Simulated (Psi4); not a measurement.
# CH3BCl2O (methoxydichloroborane) at PBE/def2-TZVP (density fitting, sweep point 3)

Aim: the vertical ionisation energy of CH3BCl2O (methoxydichloroborane) at PBE/def2-TZVP (density fitting, sweep point 3), from 2 runs. 

The calculation is run with Psi4 1.11.

4 further runs of the same task are left out: 4 set aside as unsound or not needed. Runs told in other sessions of the task aren't counted.

## (1) The molecule

CH3BCl2O has 8 atoms, charge 0, and is taken as a singlet. SMILES: `COB(Cl)Cl`. Geometry: relaxed at PBE0-D4/def2-TZVP.

Bond lengths: C1–O2 1.417 Å, O2–B3 1.331 Å, B3–Cl4 1.752 Å, B3–Cl5 1.763 Å, C1–H6 1.090 Å, C1–H7 1.091 Å, C1–H8 1.091 Å. Angles: C1–O2–B3 126.0°, O2–B3–Cl4 118.1°, O2–B3–Cl5 123.2°, Cl4–B3–Cl5 118.7°, O2–C1–H6 107.8°, O2–C1–H7 111.7°, O2–C1–H8 108.7°, H6–C1–H7 109.9°, H6–C1–H8 109.2°, H7–C1–H8 109.6°.

## (2) A single-point energy at PBE/def2-TZVP (density fitting, sweep point 3)

File input.inp:

```
memory 1600 mb

molecule system {
  0 1
  C     -0.32692262    -1.21717260     1.77709845
  O      0.00018897    -1.03386916    -0.87362039
  B      0.40251166     1.08375793    -2.16846073
  Cl     0.72357613     0.86114819    -5.45677316
  Cl     0.62701113     4.08313124    -0.73623730
  H      0.85434518    -2.76353548     2.45154170
  H      0.19690946     0.53290277     2.73103220
  H     -2.30319820    -1.65426625     2.16978354
  units au
  symmetry c1
}

set reference rks
set puream true
set scf_type df
set dft_radial_points 35
set dft_spherical_points 110

energy("pbe/def2-TZVP")
```

On the command line:

```bash
$ psi4 -n 1 input.inp input.out
```

input.out:

```text
[...]
  Running in c1 symmetry.
[...]
  Nuclear repulsion =  258.744131179342617
[...]
  Multiplicity = 1
[...]
  Nalpha       = 28
  Nbeta        = 28
[...]
    Number of basis functions: 185
[...]
   @DF-RKS iter   1: -1059.65084131079016    5.18465e-02   5.20732e-03 ADIIS/DIIS
[...]
   @DF-RKS iter   9: -1060.04876181324767   -6.25005e-07   7.88108e-07 DIIS
[...]
    Orbital Energies [Eh]
    ---------------------
    Doubly Occupied:
       1A   -100.666290     2A   -100.659784     3A    -18.799087
       4A     -9.948172     5A     -9.180372     6A     -9.173928
       7A     -7.000490     8A     -6.995143     9A     -6.994205
      10A     -6.993450    11A     -6.988673    12A     -6.986848
      13A     -6.606644    14A     -0.984277    15A     -0.782828
      16A     -0.754677    17A     -0.659927    18A     -0.502780
      19A     -0.443618    20A     -0.435616    21A     -0.431857
      22A     -0.370209    23A     -0.345722    24A     -0.305992
      25A     -0.303934    26A     -0.293666    27A     -0.283373
      28A     -0.273778
[...]
  @DF-RKS Final Energy: -1060.04876181324767
   => Energetics <=
    Nuclear Repulsion Energy =            258.7441311793426166
    One-Electron Energy =               -1975.9142807656410241
    Two-Electron Energy =                 732.3602453433813935
    DFT Exchange-Correlation Energy =     -75.2388575703305094
    Empirical Dispersion Energy =           0.0000000000000000
    VV10 Nonlocal Energy =                  0.0000000000000000
    Total Energy =                      -1060.0487618132476655
[...]
 Multipole Moments:
 ------------------------------------------------------------------------------------
     Multipole            Electronic (a.u.)      Nuclear  (a.u.)        Total (a.u.)
 ------------------------------------------------------------------------------------
 L = 1.  Multiply by 2.5417464519 to convert [e a0] to [Debye]
 Dipole X            :          1.3429315           -1.4856430           -0.1427115
 Dipole Y            :          4.5567077           -4.8950799           -0.3383723
 Dipole Z            :         -6.9143410            7.7744370            0.8600960
 Magnitude           :                                                    0.9352152
[...]
```

Run time: 4.5 s. Hardware: 1 thread of Intel Xeon 6975P-C (Granite Rapids), shared host; peak memory 0.5 GiB.

## (3) The doublet cation at the same level

File input.dat:

```
memory 1.6 GB

molecule {
  1 2
  C     -0.32692262    -1.21717260     1.77709845
  O      0.00018897    -1.03386916    -0.87362039
  B      0.40251166     1.08375793    -2.16846073
  Cl     0.72357613     0.86114819    -5.45677316
  Cl     0.62701113     4.08313124    -0.73623730
  H      0.85434518    -2.76353548     2.45154170
  H      0.19690946     0.53290277     2.73103220
  H     -2.30319820    -1.65426625     2.16978354
  units bohr
  symmetry c1
}

set globals {
  basis                def2-TZVP
  reference            uks
  puream               true
  scf_type             df
  dft_radial_points    35
  dft_spherical_points 110
  maxiter              100
}

e, wfn = energy("pbe", return_wfn=True)
```

On the command line:

```bash
$ psi4 -n 1 input.dat output.dat
```

output.dat:

```text
[...]
  Running in c1 symmetry.
[...]
  Nuclear repulsion =  258.744131179342617
[...]
  Multiplicity = 2
[...]
  Nalpha       = 28
  Nbeta        = 27
[...]
    Number of basis functions: 185
[...]
   @DF-UKS iter   1: -1059.27762415199504    4.25064e-01   4.98411e-03 ADIIS/DIIS
[...]
   @DF-UKS iter  31: -1059.66070997549355   -1.07451e-07   5.69721e-07 DIIS
[...]
   @S^2 Observed:                7.523778823E-01
[...]
    Orbital Energies [Eh]
    ---------------------
    Alpha Occupied:
       1A   -100.922968     2A   -100.919446     3A    -19.047003
       4A    -10.152291     5A     -9.433813     6A     -9.430604
       7A     -7.254726     8A     -7.251605     9A     -7.250635
      10A     -7.248200    11A     -7.245524    12A     -7.243066
      13A     -6.839193    14A     -1.221389    15A     -1.026693
      16A     -0.999462    17A     -0.874838    18A     -0.720583
      19A     -0.666816    20A     -0.662429    21A     -0.656655
      22A     -0.591816    23A     -0.570291    24A     -0.549497
      25A     -0.524807    26A     -0.523465    27A     -0.522293
      28A     -0.513816
    Alpha Virtual:
[...]
  @DF-UKS Final Energy: -1059.66070997549355
   => Energetics <=
    Nuclear Repulsion Energy =            258.7441311793426166
    One-Electron Energy =               -1962.6611517700562217
    Two-Electron Energy =                 719.1406018458370681
    DFT Exchange-Correlation Energy =     -74.8842912306170376
    Empirical Dispersion Energy =           0.0000000000000000
    VV10 Nonlocal Energy =                  0.0000000000000000
    Total Energy =                      -1059.6607099754935462
  UHF NO Occupations:
  HONO-2 :   26  A 1.9997981
  HONO-1 :   27  A 1.9993959
[...]
 Multipole Moments:
 ------------------------------------------------------------------------------------
     Multipole            Electronic (a.u.)      Nuclear  (a.u.)        Total (a.u.)
 ------------------------------------------------------------------------------------
 L = 1.  Multiply by 2.5417464519 to convert [e a0] to [Debye]
 Dipole X            :          1.2704871           -1.4856430           -0.2151559
 Dipole Y            :          4.3580811           -4.8950799           -0.5369988
 Dipole Z            :         -6.7381992            7.7744370            1.0362378
 Magnitude           :                                                    1.1867808
[...]
```

It took 11 s on 1 thread of Intel Xeon 6975P-C (Granite Rapids), shared host; peak memory 0.5 GiB.

## (4) Results

Level: PBE/def2-TZVP (density fitting, sweep point 3).

| quantity | value |
| --- | --- |
| singlet CH3BCl2O: total energy | -1060.04876 Eh |
| singlet CH3BCl2O: dipole moment | 2.38 D |
| singlet CH3BCl2O: HOMO energy | -7.45 eV |
| singlet CH3BCl2O: LUMO energy | -1.20 eV |
| singlet CH3BCl2O: HOMO–LUMO gap | 6.25 eV |
| doublet cation: total energy | -1059.66071 Eh |
| doublet cation: HOMO energy (highest over α and β) | -13.62 eV |
| doublet cation: LUMO energy (lowest over α and β) | -13.56 eV |
| doublet cation: ⟨S²⟩ | 0.752 |
| vertical ionisation energy (to the doublet cation) | 10.559 eV |

What this shows: The vertical ionisation energy comes to 10.56 eV (244 kcal/mol). −ε(HOMO) before ionisation, 7.45 eV, is 3.11 eV below this ionisation energy.
